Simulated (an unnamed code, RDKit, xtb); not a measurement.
# [C6H9O2]+: ranking a sample of isomers, part 2 of 2

A sample of isomers of [C6H9O2]+ (charge +1) is drawn. Aim: find which of them has the lowest free energy at 298.15 K, then its properties. The sample is small against all isomers, and the most stable one of this formula need not be in it.

xtb, the unnamed code and PySCF; isolated molecules. The steps go on from the part before.

## 10. c258a at MP2/def2-TZVPP

The input, input.yaml:

```yaml
crystal:
  periodic: [false, false, false]
  atoms:
    - symbol: C
      position_ang: [0.627990, 1.983265, 1.898029]
    - symbol: C
      position_ang: [-0.078906, 0.962591, 1.397724]
    - symbol: C
      position_ang: [-0.233395, 0.747208, -0.059196]
    - symbol: C
      position_ang: [-1.664883, 0.487028, -0.559268]
    - symbol: C
      position_ang: [-0.374737, -1.252059, -1.165582]
    - symbol: C
      position_ang: [0.009939, -2.526722, -1.780514]
    - symbol: O
      position_ang: [-1.553549, -0.759509, -1.324064]
    - symbol: O
      position_ang: [0.438418, -0.556955, -0.468069]
    - symbol: H
      position_ang: [0.704066, 2.141166, 2.977146]
    - symbol: H
      position_ang: [1.144724, 2.700053, 1.250611]
    - symbol: H
      position_ang: [-0.598475, 0.255850, 2.057393]
    - symbol: H
      position_ang: [0.299750, 1.508798, -0.647212]
    - symbol: H
      position_ang: [-2.050083, 1.255690, -1.240185]
    - symbol: H
      position_ang: [-2.386241, 0.297325, 0.248331]
    - symbol: H
      position_ang: [-0.868717, -3.173107, -1.899870]
    - symbol: H
      position_ang: [0.800518, -3.007351, -1.190361]
    - symbol: H
      position_ang: [0.417175, -2.309655, -2.784396]
basis:
  gaussian:
    orbitals: def2-TZVPP
correlation:
  method: mp2
  frozen_orbitals: {O: 1, C: 1, H: 0}
total_charge: 1
```

Run with:

```sh
dft run input.yaml --threads 4 --pin off --max-ram 7830MiB --events-out events.jsonl --progress --plain --runs-dir runs
```

Log:

```text
Warning: RAYON_NUM_THREADS=4 ignored (pool sized by the plan → 4); use --threads N
Functional definition: HF
  name "HF"
  exchange = exact_x
  correlation = 0
2265 factors; integrals over basis functions are off by at most 9.0e-4 eV
mean field evaluation 1: about -10389.9823 eV, gradient 5.2e1 eV
mean field evaluation 2: about -10390.4832 eV, gradient 5.2e1 eV
mean field evaluation 4: about -10396.6672 eV, gradient 6.3e0 eV
mean field evaluation 8: about -10396.7767 eV, gradient 4.5e-1 eV
mean field -10396.77724770 eV, -382.0745166643 hartree, gradient 2.8e-6 eV, S^2 0.000000; 0 other end points of the search recorded, 0 dependent functions left out
8 core orbitals not correlated: weight in the atoms' cores, before any rotation towards them, 1.000 or more for the frozen orbitals, at most 0.000 for the correlated occupied ones
reference -10396.77724770 eV, -382.0745166643 hartree; 22, 22 occupied and 344, 344 virtual orbitals, 2265 factors
second order -38.47261854 eV of doubles, -0.00000000 eV of singles
Total energy: -10435.24986624 eV, -383.4883593181 hartree
```

Wall time 9.9 s (4 threads of Arm Neoverse V2, shared host); peak memory 1.5 GiB.

## 11. c162a at CCSD(T)/def2-SVP

The input, input.yaml:

```yaml
crystal:
  periodic: [false, false, false]
  atoms:
    - symbol: C
      position_ang: [-1.423220, -1.827527, -3.017246]
    - symbol: C
      position_ang: [-0.770308, -1.650226, -1.654313]
    - symbol: C
      position_ang: [-1.081654, -0.233785, -1.080001]
    - symbol: C
      position_ang: [-0.461785, -0.051601, 0.227291]
    - symbol: C
      position_ang: [-0.095862, -0.139413, 2.367743]
    - symbol: C
      position_ang: [1.016539, 0.325657, 1.774980]
    - symbol: O
      position_ang: [-1.018258, -0.371645, 1.362266]
    - symbol: O
      position_ang: [0.757590, 0.370191, 0.416098]
    - symbol: H
      position_ang: [-2.517968, -1.731249, -2.956734]
    - symbol: H
      position_ang: [-1.050628, -1.088776, -3.743087]
    - symbol: H
      position_ang: [-1.194886, -2.829241, -3.409443]
    - symbol: H
      position_ang: [0.323634, -1.769790, -1.726605]
    - symbol: H
      position_ang: [-1.138110, -2.408843, -0.943345]
    - symbol: H
      position_ang: [-0.690470, 0.541970, -1.756990]
    - symbol: H
      position_ang: [-2.169045, -0.102190, -0.965877]
    - symbol: H
      position_ang: [-0.402989, -0.349873, 3.389582]
    - symbol: H
      position_ang: [1.997780, 0.653460, 2.110374]
basis:
  gaussian: {orbitals: def2-SVP}
total_charge: 1
correlation: {method: ccsd_t, frozen_orbitals: {O: 1, C: 1, H: 0}}
```

Run with:

```sh
dft run input.yaml --threads 4 --pin off --max-ram 7830MiB --events-out events.jsonl --progress --plain --runs-dir runs
```

Log, cut to the lines that bear on the results:

```text
Warning: RAYON_NUM_THREADS=4 ignored (pool sized by the plan → 4); use --threads N
Functional definition: HF
  name "HF"
[...]
1611 factors; integrals over basis functions are off by at most 1.3e-3 eV
[...]
mean field -10384.34376245 eV, -381.6175945089 hartree, gradient 1.9e-6 eV, S^2 0.000000; 0 other end points of the search recorded, 0 dependent functions left out
8 core orbitals not correlated: weight in the atoms' cores, before any rotation towards them, 1.000 or more for the frozen orbitals, at most 0.000 for the correlated occupied ones
reference -10384.34376245 eV, -381.6175945089 hartree; 22, 22 occupied and 127, 127 virtual orbitals, 1611 factors
second order -31.63306525 eV of doubles, -0.00000000 eV of singles
cycle   1  -32.20286562 eV  change   -5.7e-1 eV  update   1.4e-1
[...]
cycle  10  -33.31278074 eV  change   -3.8e-5 eV  update   2.6e-5
perturbative correction -1.18675202 eV, -0.0436123325 hartree
Total energy: -10418.84329521 eV, -382.8854289533 hartree
```

It took 49 s on 4 threads of Arm Neoverse V2, shared host; peak memory 1.7 GiB.

## 12. The ranking

Energies in kcal/mol from c258a; G adds the thermal terms to the CCSD(T)/def2-SVP + MP2/def2-TZVPP - MP2/def2-SVP energy. The columns left of the relaxed level are at the tight-binding geometries.

```tsv
label	SMILES	spin	GFN2-xTB	HF/STO-3G	r2SCAN-D4/def2-SVP	r2SCAN-D4/def2-SVP, relaxed	HF/def2-SVP	MP2/def2-SVP	CCSD(T)/def2-SVP + MP2/def2-TZVPP - MP2/def2-SVP	G	share at equilibrium	T1
c258a	C=C[C@@H]1CO[C+](C)O1	singlet	0.0	0.0	0.0	0.0	0.0	0.0	0.0	0.0	100.0 %	0.015
c162a	CCC[c+]1occo1	singlet	-8.0	-3.7	1.8	2.2	9.3	0.1	3.9	5.6	< 0.1 %	0.015
c522b	C[C@H]1[C@@H]2CC(=O)C[O+]12	singlet	18.3	18.7	30.5	27.8	37.5	27.2	29.5	31.4	< 0.1 %	0.015
```

Lowest found: c258a, `C=C[C@@H]1CO[C+](C)O1`, a singlet. Some bond lengths: C1–C2 1.339 Å, C2–C3 1.481 Å, C3–C4 1.538 Å, C5–C6 1.467 Å, C4–O7 1.467 Å, C5–O7 1.287 Å, C3–O8 1.523 Å, C5–O8 1.277 Å, C1–H9 1.093 Å, C1–H10 1.095 Å, C2–H11 1.098 Å, C3–H12 1.100 Å, C4–H13 1.097 Å, C4–H14 1.099 Å, C6–H15 1.097 Å, C6–H16 1.097 Å. Some angles: C1–C2–C3 122.3°, C2–C3–C4 116.2°, C2–C3–O8 110.0°, C4–C3–O8 100.3°, C3–C4–O7 104.0°, C6–C5–O7 121.4°, C6–C5–O8 122.3°, O7–C5–O8 116.2°, C4–O7–C5 109.3°, C3–O8–C5 109.4°.

```xyz
17

C     0.6280    1.9833    1.8980
C    -0.0789    0.9626    1.3977
C    -0.2334    0.7472   -0.0592
C    -1.6649    0.4870   -0.5593
C    -0.3747   -1.2521   -1.1656
C     0.0099   -2.5267   -1.7805
O    -1.5535   -0.7595   -1.3241
O     0.4384   -0.5570   -0.4681
H     0.7041    2.1412    2.9771
H     1.1447    2.7001    1.2506
H    -0.5985    0.2559    2.0574
H     0.2998    1.5088   -0.6472
H    -2.0501    1.2557   -1.2402
H    -2.3862    0.2973    0.2483
H    -0.8687   -3.1731   -1.8999
H     0.8005   -3.0074   -1.1904
H     0.4172   -2.3097   -2.7844
```

## 13. What came out

The summary covers parts 1 to 2.

```
                                 quantity                                                                    value
                   lowest structure found                                           C=C[C@@H]1CO[C+](C)O1, singlet
                            next finalist                         CCC[c+]1occo1, singlet, 5.6 kcal/mol higher in G
share at equilibrium, among the finalists                                                                  100.0 %
                                   funnel  25 starts, 22 minima at GFN2-xTB, 7 screening runs, 3 relaxed, 3 ranked
```

In words: The search ends on `C=C[C@@H]1CO[C+](C)O1`. Among the finalists first place is clear (5.6 kcal/mol); structures outside the list aren't covered. r2SCAN-D4/def2-SVP, r2SCAN-D4/def2-SVP, relaxed, HF/def2-SVP and MP2/def2-SVP already put its bonding pattern lowest among the structures in one piece; GFN2-xTB favours the singlet CCC[c+]1occo1 (c162b, not a finalist); HF/STO-3G favours the singlet CCC[c+]1occo1. Lowest found is not proven lowest: the search is finite, and each finalist counts with one conformer. Only 9 drawn patterns were tried, so whole families of isomers are missing, and the result ranks this sample alone.
